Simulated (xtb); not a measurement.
**CH5NSeSi (SMILES [SiH3]/N=C\[SeH]): GFN2-xTB**

Wanted: an optimisation with harmonic vibrations of CH5NSeSi. 

The calculation is run with xtb 6.7.1.

2 further runs of the same task are left out: 1 that didn't finish, 1 set aside as unsound or not needed.

### 1 The system as given

CH5NSeSi has 9 atoms, charge 0, and is taken as a singlet. As SMILES, `[SiH3]/N=C\[SeH]`. Geometry: a rough force-field guess. This is one conformer, not always the lowest. The run starts from this shape.

Bond lengths: Si1–N2 1.746 Å, N2–C3 1.277 Å, C3–Se4 1.951 Å, Si1–H5 1.509 Å, Si1–H6 1.529 Å, Si1–H7 1.464 Å, C3–H8 1.066 Å, Se4–H9 1.467 Å. Some angles: Si1–N2–C3 124.9°, N2–C3–Se4 123.1°, N2–Si1–H5 109.9°, N2–Si1–H6 109.6°, N2–Si1–H7 113.2°, N2–C3–H8 119.0°, Se4–C3–H8 117.2°, C3–Se4–H9 95.3°, H5–Si1–H6 105.4°, H5–Si1–H7 109.7°.

### 2 An optimisation with harmonic vibrations at GFN2-xTB

.CHRG reads:

```
0
```

.UHF reads:

```
0
```

coord reads:

```
$coord
     -0.088250210020      1.958512155562     -1.699430703876  si
     -0.409503651206     -1.323186232463     -1.574330834426  n
     -0.577689276298     -2.619160408731      0.455423996035  c
     -0.325599811273     -1.132890811713      3.821026223993  se
     -0.083147949484      2.831943570364     -4.413644336676  h
     -2.399385260437      3.207243178715     -0.494730299427  h
      2.181688810880      2.883155148342     -0.416117692643  h
     -0.571642152699     -4.630206950558      0.335237414509  h
      2.441148207792     -1.263092941700      3.954251915779  h
$end
```

Launch:

```bash
xtb coord --ohess --json > run.log
```

Standard output:

```text
* xtb version 6.7.1
[...]
          :  # basis functions                  33          :
[...]
          :  # electrons                        24          :
[...]
          :  Hamiltonian                  GFN2-xTB          :
[...]
          :  net charge                          0          :
          :  unpaired electrons                  0          :
[...]
   *** convergence criteria satisfied after 13 iterations ***
[...]
   *** GEOMETRY OPTIMIZATION CONVERGED AFTER 36 ITERATIONS ***
[...]
   *** convergence criteria satisfied after 3 iterations ***
[...]
         ::                     SUMMARY                     ::
         :::::::::::::::::::::::::::::::::::::::::::::::::::::
         :: total energy             -12.510929222217 Eh    ::
         :: gradient norm              0.000164094880 Eh/a0 ::
         :: HOMO-LUMO gap              2.993563953000 eV    ::
         ::.................................................::
         :: SCC energy               -12.639308140247 Eh    ::
         :: -> isotropic ES            0.020932483202 Eh    ::
         :: -> anisotropic ES          0.003971508994 Eh    ::
         :: -> anisotropic XC          0.008132196982 Eh    ::
         :: -> dispersion             -0.006162324376 Eh    ::
         :: repulsion energy           0.128378918030 Eh    ::
         :: add. restraining           0.000000000000 Eh    ::
         :: total charge              -0.000000000000 e     ::
         :::::::::::::::::::::::::::::::::::::::::::::::::::::
[...]
        12        2.0000           -0.3860915             -10.5061 (HOMO)
        13                         -0.2760800              -7.5125 (LUMO)
[...]
     #   Z          covCN         q      C6AA      α(0)
     1  14 si       3.612     0.470    98.665    19.068
     2   7 n        1.749    -0.283    28.138     7.851
     3   6 c        2.842     0.108    25.601     8.292
     4  34 se       1.913    -0.223   243.310    27.180
     5   1 h        0.920    -0.087     5.136     3.544
     6   1 h        0.920    -0.087     5.136     3.544
     7   1 h        0.915    -0.103     5.687     3.730
     8   1 h        0.925     0.062     2.179     2.309
     9   1 h        0.925     0.144     1.435     1.873
[...]
     #   Z sym  total        # sym  WBO       # sym  WBO       # sym  WBO
 ---------------------------------------------------------------------------
     1  14 si   3.794 --     2 n    1.056     5 h    0.889     6 h    0.889
                             7 h    0.877
     2   7 n    3.314 --     3 c    1.954     1 si   1.056     4 se   0.211
     3   6 c    3.956 --     2 n    1.954     4 se   1.039     8 h    0.931
     4  34 se   2.322 --     3 c    1.039     9 h    0.962     2 n    0.211
     5   1 h    0.992 --     1 si   0.889
     6   1 h    0.992 --     1 si   0.889
     7   1 h    0.989 --     1 si   0.877
     8   1 h    0.996 --     3 c    0.931
     9   1 h    0.979 --     4 se   0.962
 ---------------------------------------------------------------------------
[...]
molecular dipole:
                 x           y           z       tot (Debye)
 q only:        0.028       0.478      -0.230
   full:        0.026       0.360      -0.169       1.013
molecular quadrupole (traceless):
[...]
 projected vibrational frequencies (cm⁻¹)
eigval :       -0.00    -0.00    -0.00     0.00     0.00     0.00
eigval :       85.19   123.42   222.09   335.00   362.74   494.11
eigval :      555.34   599.63   719.63   740.03   759.81   794.45
eigval :      802.13   817.12  1252.65  1755.34  2070.07  2149.36
eigval :     2303.04  2307.22  2924.36
 reduced masses (amu)
   1: 38.66   2: 47.28   3: 57.16   4: 58.31   5: 32.51   6: 23.21   7:  2.68   8: 35.73
   9:  5.16  10:  8.03  11: 21.42  12: 14.56  13:  4.99  14:  4.99  15:  6.39  16:  2.69
[...]
         ::                  THERMODYNAMIC                  ::
         :::::::::::::::::::::::::::::::::::::::::::::::::::::
         :: total free energy         -12.491763040890 Eh   ::
         ::.................................................::
         :: total energy              -12.510929222218 Eh   ::
         :: zero point energy           0.050513216677 Eh   ::
         :: G(RRHO) w/o ZPVE           -0.031347035349 Eh   ::
         :: G(RRHO) contrib.            0.019166181327 Eh   ::
         :::::::::::::::::::::::::::::::::::::::::::::::::::::
[...]
          | TOTAL ENERGY              -12.510929222218 Eh   |
          | TOTAL ENTHALPY            -12.452816353823 Eh   |
          | TOTAL FREE ENERGY         -12.491763040890 Eh   |
          | GRADIENT NORM               0.000164058882 Eh/α |
[...]
```

Standard error:

```text
normal termination of xtb
```

It also wrote vibspectrum:

```text
$vibrational spectrum
#  mode     symmetry     wave number   IR intensity    selection rules
#                         cm**(-1)      (km*mol⁻¹)        IR
     1                      -0.00         0.00000          -
     2                      -0.00         0.00000          -
     3                      -0.00         0.00000          -
     4                       0.00         0.00000          -
     5                       0.00         0.00000          -
     6                       0.00         0.00000          -
     7        a             85.19         0.07921         YES
     8        a            123.42         0.20428         YES
     9        a            222.09         0.01344         YES
    10        a            335.00        12.86979         YES
    11        a            362.74        13.16585         YES
    12        a            494.11        76.61671         YES
    13        a            555.34        99.52738         YES
    14        a            599.63        95.38825         YES
    15        a            719.63       124.48550         YES
    16        a            740.03       274.44790         YES
    17        a            759.81        42.31119         YES
    18        a            794.45        15.45849         YES
    19        a            802.13       164.15078         YES
    20        a            817.12       393.78760         YES
    21        a           1252.65        68.80836         YES
    22        a           1755.34       793.75520         YES
    23        a           2070.07       323.90237         YES
    24        a           2149.36       306.87588         YES
    25        a           2303.04       159.34906         YES
    26        a           2307.22       335.85630         YES
    27        a           2924.36        33.81572         YES
$end
```

Run time: 0.6 s. Hardware: 1 thread of Intel Xeon Platinum 8259CL at 2.50GHz (Skylake/Cascade Lake), shared host.

### 3 Summary of results

At GFN2-xTB:

| quantity | value |
| --- | --- |
| total energy at the end | -12.51093 Eh |
| dipole moment | 1.01 D |
| HOMO energy | -10.51 eV |
| LUMO energy | -7.51 eV |
| HOMO–LUMO gap | 2.99 eV |
| dispersion energy | -16.18 kJ/mol |
| mean polarisability (D4 model) | 77.4 bohr³ |
| lowest harmonic wavenumber | 85 cm⁻¹ |
| highest harmonic wavenumber | 2924 cm⁻¹ |
| zero-point energy | 132.6 kJ/mol |

In words: At the final geometry: Bond lengths: Si1–N2 1.717 Å, N2–C3 1.233 Å, C3–Se4 1.935 Å, Si1–H5 1.458 Å, Si1–H6 1.458 Å, Si1–H7 1.474 Å, C3–H8 1.089 Å, Se4–H9 1.444 Å. Some angles: Si1–N2–C3 140.0°, N2–C3–Se4 129.6°, N2–Si1–H5 102.9°, N2–Si1–H6 103.1°, N2–Si1–H7 115.5°, N2–C3–H8 121.5°, Se4–C3–H8 108.9°, C3–Se4–H9 95.5°, H5–Si1–H6 114.9°, H5–Si1–H7 110.2°. All 21 modes are real, so the shape is a minimum at this level.
